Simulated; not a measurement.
# SrMg2Sb2: a Mg atom hops into a vacancy

Aim: the barrier for Mg12 to jump 3.45 Å into the empty Mg site beside it, in a 2×2×1 supercell of SrMg2Sb2 with one Mg atom removed. The band relaxes its own ends first.

Program: an electronic-structure code. Level of theory: DFT PBE, plane waves, PAW, scalar-relativistic, no spin polarisation. These are calculated values, not measurements.

**1. The structure to begin with**

The cell holds 19 atoms (Mg7Sb8Sr4): a = 9.507 Å, b = 9.507 Å, c = 7.919 Å, α = 90.00°, β = 90.00°, γ = 120.00°.

The empty site lies at (7.12, -1.41, 4.97) Å, and Mg12 starts at (7.09, 1.39, 2.95) Å. All atoms were shaken by about 0.02 Å to break the symmetry.

Structure file:

```xyz
19
Lattice="9.5072 0.0000 0.0000 -4.7536 8.2335 0.0000 0.0000 0.0000 7.9193" Properties=species:S:1:pos:R:3 pbc="T T T"
Mg   -0.0181    2.7446    4.9572
Mg    2.3681    1.3455    2.9623
Sb   -0.0042    2.7168    2.0536
Sb    2.3529    1.3482    5.8708
Sr   -0.0238    0.0090    0.0096
Mg   -2.3742    6.8559    4.9506
Mg    0.0028    5.4808    2.9202
Sb   -2.3925    6.8762    2.0314
Sb    0.0025    5.4851    5.9005
Sr   -2.3752    4.1134    0.0081
Mg    4.7433    2.7159    4.9779
Mg    7.0911    1.3879    2.9526
Sb    4.7595    2.7198    2.0247
Sb    7.0986    1.3544    5.9023
Sr    4.7807   -0.0024   -0.0031
Mg    4.7298    5.5000    2.9591
Sb    2.3862    6.8757    2.0336
Sb    4.7479    5.5318    5.9007
Sr    2.3657    4.1055    0.0075
```

**2. Relaxing the ends and the band**

crystal.atoms is the first end and neb.final_atoms the second, which differs in Mg12 alone.

Contents of input.yaml:

```yaml
crystal:
  lattice:
    - [9.50719446, 2.6e-07, 0.0]
    - [-4.753598, 8.23347147, 0.0]
    - [0.0, 0.0, 7.91929]
  atoms:
    - { symbol: Mg, position: [0.16477293, 0.33334809, 0.62597089] }
    - { symbol: Mg, position: [0.33079144, 0.16341848, 0.37406303] }
    - { symbol: Sb, position: [0.16454574, 0.32997465, 0.2593144] }
    - { symbol: Sb, position: [0.32936276, 0.16375035, 0.74133249] }
    - { symbol: Sr, position: [-0.00195553, 0.00109026, 0.00120799] }
    - { symbol: Mg, position: [0.166623, 0.83269024, 0.62513426] }
    - { symbol: Mg, position: [0.33313115, 0.66567584, 0.36874071] }
    - { symbol: Sb, position: [0.1659293, 0.83515632, 0.2565144] }
    - { symbol: Sb, position: [0.33336013, 0.66619423, 0.74508405] }
    - { symbol: Sr, position: [-3.197e-05, 0.49959129, 0.0010188] }
    - { symbol: Mg, position: [0.66385031, 0.3298566, 0.62857542] }
    - { symbol: Mg, position: [0.83015047, 0.1685671, 0.37283385] }
    - { symbol: Sb, position: [0.66578987, 0.33033862, 0.25566592] }
    - { symbol: Sb, position: [0.82890749, 0.16449828, 0.74531029] }
    - { symbol: Sr, position: [0.50270171, -0.00029065, -0.00039502] }
    - { symbol: Mg, position: [0.8314973, 0.66800134, 0.37365138] }
    - { symbol: Sb, position: [0.66853122, 0.83508733, 0.25678865] }
    - { symbol: Sb, position: [0.83534126, 0.67187076, 0.74510208] }
    - { symbol: Sr, position: [0.49814963, 0.49863527, 0.00094425] }
kpoints:
  mp_grid: { grid: [2, 2, 2] }
magnetization:
  spin_polarized: false
scf:
  occupations: { method: gaussian, width: 0.1 }
hamiltonian:
  pseudopotentials: { kind: paw }
  xc: pbe
basis:
  ecutwfc: 420
neb:
  images: 3
  relax_end_points: true
  climbing: true
  f_tol: 0.05
  max_iterations: 40
  order_check: false
  final_atoms:
    - { symbol: Mg, position: [0.16477293, 0.33334809, 0.62597089] }
    - { symbol: Mg, position: [0.33079144, 0.16341848, 0.37406303] }
    - { symbol: Sb, position: [0.16454574, 0.32997465, 0.2593144] }
    - { symbol: Sb, position: [0.32936276, 0.16375035, 0.74133249] }
    - { symbol: Sr, position: [-0.00195553, 0.00109026, 0.00120799] }
    - { symbol: Mg, position: [0.166623, 0.83269024, 0.62513426] }
    - { symbol: Mg, position: [0.33313115, 0.66567584, 0.36874071] }
    - { symbol: Sb, position: [0.1659293, 0.83515632, 0.2565144] }
    - { symbol: Sb, position: [0.33336013, 0.66619423, 0.74508405] }
    - { symbol: Sr, position: [-3.197e-05, 0.49959129, 0.0010188] }
    - { symbol: Mg, position: [0.66385031, 0.3298566, 0.62857542] }
    - { symbol: Mg, position: [0.66262005, -0.17181824, 0.62741846] }
    - { symbol: Sb, position: [0.66578987, 0.33033862, 0.25566592] }
    - { symbol: Sb, position: [0.82890749, 0.16449828, 0.74531029] }
    - { symbol: Sr, position: [0.50270171, -0.00029065, -0.00039502] }
    - { symbol: Mg, position: [0.8314973, 0.66800134, 0.37365138] }
    - { symbol: Sb, position: [0.66853122, 0.83508733, 0.25678865] }
    - { symbol: Sb, position: [0.83534126, 0.67187076, 0.74510208] }
    - { symbol: Sr, position: [0.49814963, 0.49863527, 0.00094425] }
```

The run is started by

```console
$ dft run input.yaml --threads 4 --pin off --max-ram 8192MiB --backend cpu --events-out ev --progress --plain --runs-dir out
```

The log of the run (excerpt; [...] marks lines left out):

```text
Warning: neb: disabling space-group detection — the band's intermediate images generally break the endpoint symmetry, so no spatial operation reduces the k-mesh or symmetrises the density, except that a semilocal band can use its path's symmetry ahead of convergence; time reversal is [...]
Warning: RAYON_NUM_THREADS=4 ignored (pool sized by the plan → 4); use --threads N
[...]
Pseudopotentials: kind: paw
Pseudopotential: Mg, paw, valence charge 10, recommended cutoff 420 eV (normal), Mg.paw
Pseudopotential: Sb, paw, valence charge 15, recommended cutoff 420 eV (normal), Sb.paw
Pseudopotential: Sr, paw, valence charge 10, recommended cutoff 420 eV (normal), Sr.paw
Functional definition: PBE
[...]
parallel-image band execution: 3 concurrent image workers
NEB image 0
Crystal: 19 atoms, lattice volume = 619.900 Å³
Basis set: ecut = 420 eV, 12087 PW (Γ), exchange–correlation on 128×128×108 points (8 copies of the dense FFT grid, shifted against one another)
Bands: 138, of which v1, the nominal top of the filled ones, is band 115 counted from 1 (114 counted from 0)
Symmetry: 1 space group operations
k-points: 8
[...]
SCF iter   1: F=—  HF=-79532.003124 eV  |F-HF|=—  |Δ(HF+E_count)|=         —  Δρ=2.55e-3  dr2=2.48e-1  ethr=1.77e-3  ⟨swp⟩=11.8  Hψ=5632  notcnv=0  defer=14
[...]
NSCF: frozen V_eff on 8 k-points
NEB image 4
[...]
NSCF: frozen V_eff on 8 k-points
NEB end point (image 0): max|allowed force component| = 3.388e-1 eV/Å (the criterion of neb.relax_end_points is 1.000e-2)
NEB end point (image 4): max|allowed force component| = 3.861e-1 eV/Å (the criterion of neb.relax_end_points is 1.000e-2)
NEB image 0, for its relaxation
[...]
NEB image 0, for its relaxation
[...]
SCF iter   6: F=—  HF=-79532.043637 eV  |F-HF|=—  |Δ(HF+E_count)|=   6.08e-5  Δρ=6.49e-5  dr2=9.82e-5  ethr=1.75e-7  ⟨swp⟩=2.0  Hψ=1450  notcnv=0  defer=125
```

**3. More of the same log**

Output, continued (excerpt; [...] marks lines left out):

```text
SCF iter   7: F=—  HF=-79532.044156 eV  |F-HF|=—  |Δ(HF+E_count)|=   5.20e-4  Δρ=3.12e-5  dr2=2.28e-5  ethr=4.27e-8  ⟨swp⟩=2.0  Hψ=1795  notcnv=0  defer=125
[...]
NEB image 0, for its relaxation
[...]
NEB image 0, for its relaxation
[...]
NEB image 0, for its relaxation
[...]
NEB image 0
[...]
NSCF: frozen V_eff on 8 k-points
NEB end point (image 0): relaxed in 40 SCF iterations, 0.099180 eV lower, largest move of an atom 0.140 Å; not tested for a saddle point
NEB image 4, for its relaxation
[...]
NEB image 4, for its relaxation
[...]
NEB image 4, for its relaxation
[...]
NEB image 4, for its relaxation
[...]
SCF iter   8: F=-79532.057342 eV  HF=-79532.057342 eV  |F-HF|=5.82e-9  |Δ(HF+E_count)|=   9.85e-8  Δρ=1.55e-6  dr2=2.94e-8  ethr=4.35e-11  ⟨swp⟩=5.0  Hψ=3696  notcnv=0
[...]
NEB image 4
```

**4. More of the same log**

Output, continued (excerpt; [...] marks lines left out):

```text
[...]
SCF iter   1: F=—  HF=-79532.057319 eV  |F-HF|=—  |Δ(HF+E_count)|=         —  Δρ=1.97e-6  dr2=3.99e-8  ethr=1.64e-11  ⟨swp⟩=2.4  Hψ=3592  notcnv=0
[...]
NSCF: frozen V_eff on 8 k-points
NEB end point (image 4): relaxed in 30 SCF iterations, 0.092348 eV lower, largest move of an atom 0.147 Å; not tested for a saddle point
NEB image 1
[...]
NEB image 2
[...]
NEB image 3
[...]
SCF iter  10: F=-79531.418946 eV  HF=-79531.418946 eV  |F-HF|=3.11e-8  |Δ(HF+E_count)|=   1.16e-7  Δρ=2.82e-6  dr2=8.97e-8  ethr=4.35e-11  ⟨swp⟩=4.0  Hψ=4347  notcnv=0
[...]
NEB iter   1: max|band force component| = 2.172e0 eV/Å  barrier→ = 1.2903 eV  barrier← = 1.2902 eV  Δτ_max = 0.2000 Å  (55 SCF iters)
[...]
NEB iter   3: max|band force component| = 1.109e-1 eV/Å  barrier→ = 0.6679 eV  barrier← = 0.6678 eV  CI = image 2  Δτ_max = 0.0213 Å  (25 SCF iters)
[...]
    - { symbol: Sb, position: [0.34159114262566537, 0.6718400072088293, 0.7400957041651761] }
    - { symbol: Sr, position: [0.004336414019170676, 0.5103472257578694, 0.008481085190876468] }
    - { symbol: Mg, position: [0.6740523846927656, 0.3364074915527538, 0.6261167738878088] }
    - { symbol: Mg, position: [0.7487950805035168, -0.0006689347613448867, 0.5001823573436978] }
    - { symbol: Sb, position: [0.6690848001668769, 0.32683022759374064, 0.26035660561909646] }
    - { symbol: Sb, position: [0.8416470420155642, 0.18496942229777996, 0.7779515216874219] }
    - { symbol: Sr, position: [0.4970910543341696, -0.0006733487885746879, 0.0002185455525324496] }
    - { symbol: Mg, position: [0.8235999458837386, 0.6622608374425158, 0.3743388888347145] }
    - { symbol: Sb, position: [0.6559887409176026, 0.8136529051853669, 0.22244133365198868] }
    - { symbol: Sb, position: [0.8285751541297681, 0.6718369631586729, 0.7401011203099551] }
    - { symbol: Sr, position: [0.4933200015656811, 0.488314355859994, -0.008041615883351415] }
```

It took 4.6 min on 4 threads of Intel Xeon Platinum 8488C (Sapphire Rapids), shared host; peak memory 3.3 GiB.

**5. The band, image by image**

The 3 inner images lie between the fixed ends 0 and 4. Energy is taken from image 0, and the path length is the program's own coordinate along the band.

| image | path (Å) | energy (eV) | Mg12 x y z (Å) | band force (eV/Å) |
| --- | --- | --- | --- | --- |
| 0 | 0.000 | 0.0000 | 7.12 1.26 3.00 | - |
| 1 | 0.827 | 0.3148 | 7.12 0.66 3.46 | 0.006 |
| 2* | 1.654 | 0.6634 | 7.12 -0.01 3.96 | 0.009 |
| 3 | 2.483 | 0.3134 | 7.12 -0.67 4.47 | 0.007 |
| 4 | 3.313 | 0.0001 | 7.12 -1.27 4.92 | - |

The star marks the climbing image.

image, energy (eV) and a bar:
```
        0      0.000 
        1      0.315 ##############
        2      0.663 ##############################
        3      0.313 ##############
        4      0.000
```

How the highest energy settled:

| iteration | highest image above image 0 (eV) | largest band force (eV/Å) |
| --- | --- | --- |
| 1 | 1.2903 | 2.172 |
| 2 | 0.7038 | 0.350 |
| 3 | 0.6679 | 0.111 |
| 4 | 0.6634 | 0.009 |

The band as a trajectory file:

```xyz
19
Lattice="9.507 0.000 0.000 -4.754 8.233 0.000 0.000 0.000 7.919" Properties=species:S:1:pos:R:3 pbc="T T T" image=0 dE=0.0000
Mg   -0.019    2.747    4.959
Mg    2.368    1.368    2.941
Sb   -0.019    2.746    2.038
Sb    2.368    1.368    5.879
Sr   -0.027   -0.015   -0.011
Mg   -2.385    6.845    4.959
Mg    0.086    5.539    2.998
Sb   -2.385    6.846    2.038
Sb   -0.017    5.480    5.887
Sr   -2.385    4.113    0.060
Mg    4.756    2.747    4.959
Mg    7.122    1.260    2.998
Sb    4.755    2.746    2.038
Sb    7.122    1.378    5.887
Sr    4.764   -0.015   -0.011
Mg    4.651    5.539    2.999
Sb    2.368    6.857    1.921
Sb    4.754    5.480    5.888
Sr    2.368    4.135   -0.011
19
Lattice="9.507 0.000 0.000 -4.754 8.233 0.000 0.000 0.000 7.919" Properties=species:S:1:pos:R:3 pbc="T T T" image=1 dE=0.3148
Mg   -0.058    2.775    4.967
Mg    2.368    1.424    2.928
Sb   -0.104    2.672    2.076
Sb    2.368    1.381    5.851
Sr   -0.004   -0.002   -0.003
Mg   -2.385    6.853    4.959
Mg    0.059    5.472    2.967
Sb   -2.385    6.870    2.050
Sb    0.019    5.519    5.868
Sr   -2.385    4.178    0.071
Mg    4.795    2.776    4.967
Mg    7.122    0.661    3.455
Sb    4.841    2.672    2.076
Sb    7.122    1.471    6.089
Sr    4.741   -0.002   -0.003
Mg    4.678    5.472    2.967
Sb    2.368    6.710    1.810
Sb    4.718    5.519    5.868
Sr    2.368    4.041   -0.039
19
Lattice="9.507 0.000 0.000 -4.754 8.233 0.000 0.000 0.000 7.919" Properties=species:S:1:pos:R:3 pbc="T T T" image=2 dE=0.6634
Mg   -0.072    2.770    4.958
Mg    2.369    1.405    2.942
Sb   -0.070    2.691    2.062
Sb    2.369    1.363    5.853
Sr    0.009   -0.006    0.002
Mg   -2.385    6.818    4.981
Mg    0.056    5.453    2.964
Sb   -2.385    6.860    2.070
Sb    0.054    5.532    5.861
Sr   -2.385    4.202    0.067
Mg    4.809    2.770    4.958
Mg    7.122   -0.006    3.961
Sb    4.808    2.691    2.062
Sb    7.122    1.523    6.161
Sr    4.729   -0.006    0.002
Mg    4.682    5.453    2.964
Sb    2.369    6.699    1.762
Sb    4.684    5.532    5.861
Sr    2.369    4.021   -0.064
19
Lattice="9.507 0.000 0.000 -4.754 8.233 0.000 0.000 0.000 7.919" Properties=species:S:1:pos:R:3 pbc="T T T" image=3 dE=0.3134
Mg   -0.075    2.750    4.956
Mg    2.369    1.369    2.964
Sb   -0.035    2.703    2.055
Sb    2.369    1.352    5.872
Sr   -0.004   -0.009    0.006
Mg   -2.384    6.798    4.995
Mg    0.042    5.447    2.956
Sb   -2.384    6.842    2.072
Sb    0.088    5.550    5.847
Sr   -2.384    4.181    0.042
Mg    4.813    2.750    4.956
Mg    7.123   -0.674    4.469
Sb    4.773    2.703    2.055
Sb    7.123    1.512    6.112
Sr    4.742   -0.009    0.006
Mg    4.696    5.447    2.956
Sb    2.369    6.751    1.834
Sb    4.650    5.550    5.847
Sr    2.369    4.045   -0.068
19
Lattice="9.507 0.000 0.000 -4.754 8.233 0.000 0.000 0.000 7.919" Properties=species:S:1:pos:R:3 pbc="T T T" image=4 dE=0.0001
Mg   -0.098    2.685    4.924
Mg    2.370    1.377    2.964
Sb    0.003    2.744    2.035
Sb    2.369    1.376    5.885
Sr   -0.030    0.006    0.016
Mg   -2.384    6.854    4.977
Mg    0.003    5.476    2.964
Sb   -2.384    6.854    2.042
Sb    0.002    5.476    5.885
Sr   -2.384    4.083    0.016
Mg    4.837    2.685    4.924
Mg    7.123   -1.275    4.925
Sb    4.735    2.744    2.036
Sb    7.123    1.365    5.996
Sr    4.769    0.006    0.016
Mg    4.736    5.476    2.964
Sb    2.369    6.842    2.036
Sb    4.737    5.477    5.885
Sr    2.369    4.110   -0.057
```

**6. What came out**

| quantity | value |
| --- | --- |
| relaxation of the ends | 0.099 eV lower, moves up to 0.14 Å; 0.092 eV lower, moves up to 0.15 Å |
| barrier forwards | 0.663 eV |
| barrier backwards | 0.663 eV |
| second end relative to first | 0.000 eV |
| highest image | 2 of 0 to 4, climbing |
| band iterations | 4 |

In words: The top lies 0.66 eV above the first end, or 26 kT at room temperature; with a typical attempt rate of 10^13 per second that is roughly 10^2 events a second. The ends differ by 1 meV at most, as they were set up to be equivalent. The input switches the test of curvatures off, so the top was not shown to be a first-order saddle. In 19 atoms the vacancy feels its images, and neither cell size nor mesh was tested.
